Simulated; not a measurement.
**GeH4O: energy of protonation at one site in Python**

The task is the energy of protonation at one site, for GeH4O. SMILES: [OH][GeH3].

All numbers are computed with an electronic-structure code, driven from Python. Level of theory: r2SCAN/def2-SVP.

**1. The system**

Bond lengths: O1–Ge2 1.850 Å, O1–H3 0.928 Å, Ge2–H4 1.483 Å, Ge2–H5 1.562 Å, Ge2–H6 1.561 Å. Angles: O1–Ge2–H4 110.2°, O1–Ge2–H5 108.4°, O1–Ge2–H6 110.1°, H4–Ge2–H5 107.7°, H4–Ge2–H6 110.9°, H5–Ge2–H6 109.4°, Ge2–O1–H3 101.0°.

geh4o.xyz, read by the script:

```xyz
6

O     0.50310   -1.31690    0.45160
Ge   -0.28740    0.22290   -0.20270
H     1.24180   -0.96410    0.88910
H    -1.51650   -0.11500   -0.96100
H     0.70870    0.90730   -1.19300
H    -0.60760    1.20190    0.96990
```

**2. Script**

pa.py reads:

```python
import logging
import sys

import dft as az
import numpy as np

logging.basicConfig(stream=sys.stdout, format='[%(levelname)s] %(message)s')
log = logging.getLogger('run')
log.setLevel(logging.INFO)

molecule = az.Crystal.molecule_from_extxyz('geh4o.xyz')

model = molecule.calculation().basis(gaussian='def2-SVP').functional('r2SCAN')
symbols = [site.symbol for site in molecule.cartesian_sites]
start = np.array([site.position_ang for site in molecule.cartesian_sites], dtype=float)
rep = model.relax(force_tolerance=0.01, max_steps=100).run().report
end = np.array(rep['positions_ang'])

away = sum((end[0] - end[j]) / np.linalg.norm(end[0] - end[j]) for j in [1, 2]) + np.array([0.15, 0.1, -0.2])
proton = end[0] + 1.0 * away / np.linalg.norm(away)
acid = az.Crystal.molecule()
for symbol, place in zip(symbols, end):
    acid = acid.atom(symbol, place.tolist())
acid = acid.atom('H', proton.tolist())
protonated = (
    acid.calculation()
    .basis(gaussian='def2-SVP')
    .functional('r2SCAN')
    .charge(1)
    .relax(force_tolerance=0.01, max_steps=80)
)
after = protonated.run().report
xyz = np.array(after['positions_ang'])
reach = np.linalg.norm(xyz[:-1] - xyz[-1], axis=1)
log.info(f'base {rep["free_energy_ev"]:.5f} eV, protonated {after["free_energy_ev"]:.5f} eV')
log.info(f'the proton ends {reach.min():.3f} A from {symbols[reach.argmin()]}{reach.argmin()}')
log.info(f'electronic proton affinity {(rep["free_energy_ev"] - after["free_energy_ev"]):.3f} eV')
```

**3. The input behind the calls**

The engine receives this input (first run):

```yaml
crystal:
  periodic: [false, false, false]
  atoms:
    - { symbol: O, position_ang: [0.5031, -1.3169, 0.4516] }
    - { symbol: Ge, position_ang: [-0.2874, 0.2229, -0.2027] }
    - { symbol: H, position_ang: [1.2418, -0.9641, 0.8891] }
    - { symbol: H, position_ang: [-1.5165, -0.115, -0.961] }
    - { symbol: H, position_ang: [0.7087, 0.9073, -1.193] }
    - { symbol: H, position_ang: [-0.6076, 1.2019, 0.9699] }
basis:
  gaussian:
    orbitals: def2-SVP
hamiltonian:
  xc: r2scan
relax:
  f_tol: 0.01
  max_steps: 100
```

**4. The run**

Launch:

```
python pa.py
```

What it wrote:

```text
[INFO] base -58620.56584 eV, protonated -58629.27507 eV
[INFO] the proton ends 0.974 A from O0
[INFO] electronic proton affinity 8.709 eV
```

Wall time 43 s (1 thread of Arm Neoverse V2, shared host); peak memory 0.2 GiB.

**5. What changed from run to run**

The engine's inputs for the other runs:

Run 2, against run 1:

```diff
@@ -4,6 +4,7 @@
-    - { symbol: O, position_ang: [0.5031, -1.3169, 0.4516] }
-    - { symbol: Ge, position_ang: [-0.2874, 0.2229, -0.2027] }
-    - { symbol: H, position_ang: [1.2418, -0.9641, 0.8891] }
-    - { symbol: H, position_ang: [-1.5165, -0.115, -0.961] }
-    - { symbol: H, position_ang: [0.7087, 0.9073, -1.193] }
-    - { symbol: H, position_ang: [-0.6076, 1.2019, 0.9699] }
+    - { symbol: O, position_ang: [0.45456971439484545, -1.2407173321578535, 0.4268426471170931] }
+    - { symbol: Ge, position_ang: [-0.2623473520461622, 0.26607705804081766, -0.2104278386957659] }
+    - { symbol: H, position_ang: [1.2715786711324124, -1.073937059637521, 0.9140409434122232] }
+    - { symbol: H, position_ang: [-1.5250780661431897, -0.20236858145922038, -0.9343462308940519] }
+    - { symbol: H, position_ang: [0.7115396588779278, 0.9578716561776066, -1.18438073975964] }
+    - { symbol: H, position_ang: [-0.6081626262158334, 1.2291742590361703, 0.9421712188201411] }
+    - { symbol: H, position_ang: [0.16667590477674427, -2.136080758831886, 0.08707583214230641] }
@@ -14,0 +16 @@
+total_charge: 1.0
@@ -17 +19 @@
-  max_steps: 100
+  max_steps: 80
```

**6. What the script built**

Run 2 starts from these 7 atoms:

```xyz
7

O     0.455   -1.241    0.427
Ge   -0.262    0.266   -0.210
H     1.272   -1.074    0.914
H    -1.525   -0.202   -0.934
H     0.712    0.958   -1.184
H    -0.608    1.229    0.942
H     0.167   -2.136    0.087
```

**7. The engine's runs**

From the records of these 2 runs:

```tsv
run	system	relax.max_steps	energy (eV)	SCF cycles in all	CPU time (s)
1	GeH4O	100	-58620.5658	58	14
2	GeH5O, charge +1	80	-58629.2751	90	28
```

Totals carry meaning only in balanced differences at one level of theory.

**8. Path of the relaxation of run 1**

The steps of the relaxation:

| step | E - E(step 1) (eV) | largest force component (eV/Å) |
| --- | --- | --- |
| 1 | 0.0000 | 2.5146 |
| 2 | -0.1409 | 0.7234 |
| 3 | -0.1639 | 0.3606 |
| 4 | -0.1705 | 0.1046 |
| 5 | -0.1713 | 0.0129 |
| 6 | -0.1713 | 0.0006 |

Step 1 is the start.

Before: Bond lengths: O1–Ge2 1.850 Å, O1–H3 0.928 Å, Ge2–H4 1.483 Å, Ge2–H5 1.562 Å, Ge2–H6 1.561 Å. Angles: O1–Ge2–H4 110.2°, O1–Ge2–H5 108.4°, O1–Ge2–H6 110.1°, H4–Ge2–H5 107.7°, H4–Ge2–H6 110.9°, H5–Ge2–H6 109.4°, Ge2–O1–H3 101.0°.

After: Bond lengths: O1–Ge2 1.786 Å, O1–H3 0.966 Å, Ge2–H4 1.529 Å, Ge2–H5 1.541 Å, Ge2–H6 1.541 Å. Angles: O1–Ge2–H4 104.0°, O1–Ge2–H5 110.5°, O1–Ge2–H6 110.5°, H4–Ge2–H5 111.1°, H4–Ge2–H6 111.1°, H5–Ge2–H6 109.5°, Ge2–O1–H3 112.0°.

**9. The relaxation of run 2, step by step**

Relaxation path:

| step | E - E(step 1) (eV) | largest force component (eV/Å) |
| --- | --- | --- |
| 1 | 0.0000 | 3.9645 |
| 2 | -0.4433 | 1.8045 |
| 3 | -0.5685 | 0.7267 |
| 4 | -0.6360 | 0.5215 |
| 5 | -0.6406 | 0.0277 |
| 6 | -0.6410 | 0.0067 |
| 7 | -0.6410 | 0.1227 |
| 8 | -0.6413 | 0.0206 |
| 9 | -0.6413 | 0.0014 |
| 10 | -0.6413 | 0.0224 |
| 11 | -0.6414 | 0.0101 |
| 12 | -0.6414 | 0.0006 |

Step 1 is the start.

Before: Bond lengths: O1–Ge2 1.786 Å, O1–H3 0.966 Å, Ge2–H4 1.529 Å, Ge2–H5 1.541 Å, Ge2–H6 1.541 Å, O1–H7 1.000 Å. Angles: O1–Ge2–H4 104.0°, O1–Ge2–H5 110.5°, O1–Ge2–H6 110.5°, H4–Ge2–H5 111.1°, H4–Ge2–H6 111.1°, H5–Ge2–H6 109.5°, Ge2–O1–H3 112.0°, Ge2–O1–H7 121.2°, H3–O1–H7 124.7°.

After: Bond lengths: O1–Ge2 1.988 Å, O1–H3 0.974 Å, Ge2–H4 1.518 Å, Ge2–H5 1.520 Å, Ge2–H6 1.518 Å, O1–H7 0.974 Å. Angles: O1–Ge2–H4 97.4°, O1–Ge2–H5 101.5°, O1–Ge2–H6 97.3°, H4–Ge2–H5 117.6°, H4–Ge2–H6 118.1°, H5–Ge2–H6 117.6°, Ge2–O1–H3 122.9°, Ge2–O1–H7 122.9°, H3–O1–H7 109.3°.

**10. Outcome**

| quantity | value |
| --- | --- |
| electronic proton affinity | 8.709 eV |
| runs compared | 2 |
| moves of the relaxation of run 1 | 5 |
| energy gained in run 1 | 0.171 eV |
| last largest force component of run 1 | 0.0006 eV/Å |
| moves of the relaxation of run 2 | 11 |
| energy gained in run 2 | 0.641 eV |
| last largest force component of run 2 | 0.0006 eV/Å |

**Reading.** Run 1: The relaxation took 5 moves; the largest shift is 0.117 Å, of atom 3 (H). Run 2: After 11 moves the largest shift is 0.311 Å, of atom 7 (H). The proton is put on one chosen atom, which needn't be the most basic site, so the molecule's proton affinity can be higher; the ends are stationary points, not checked by frequencies, and zero-point and thermal terms count only where printed.
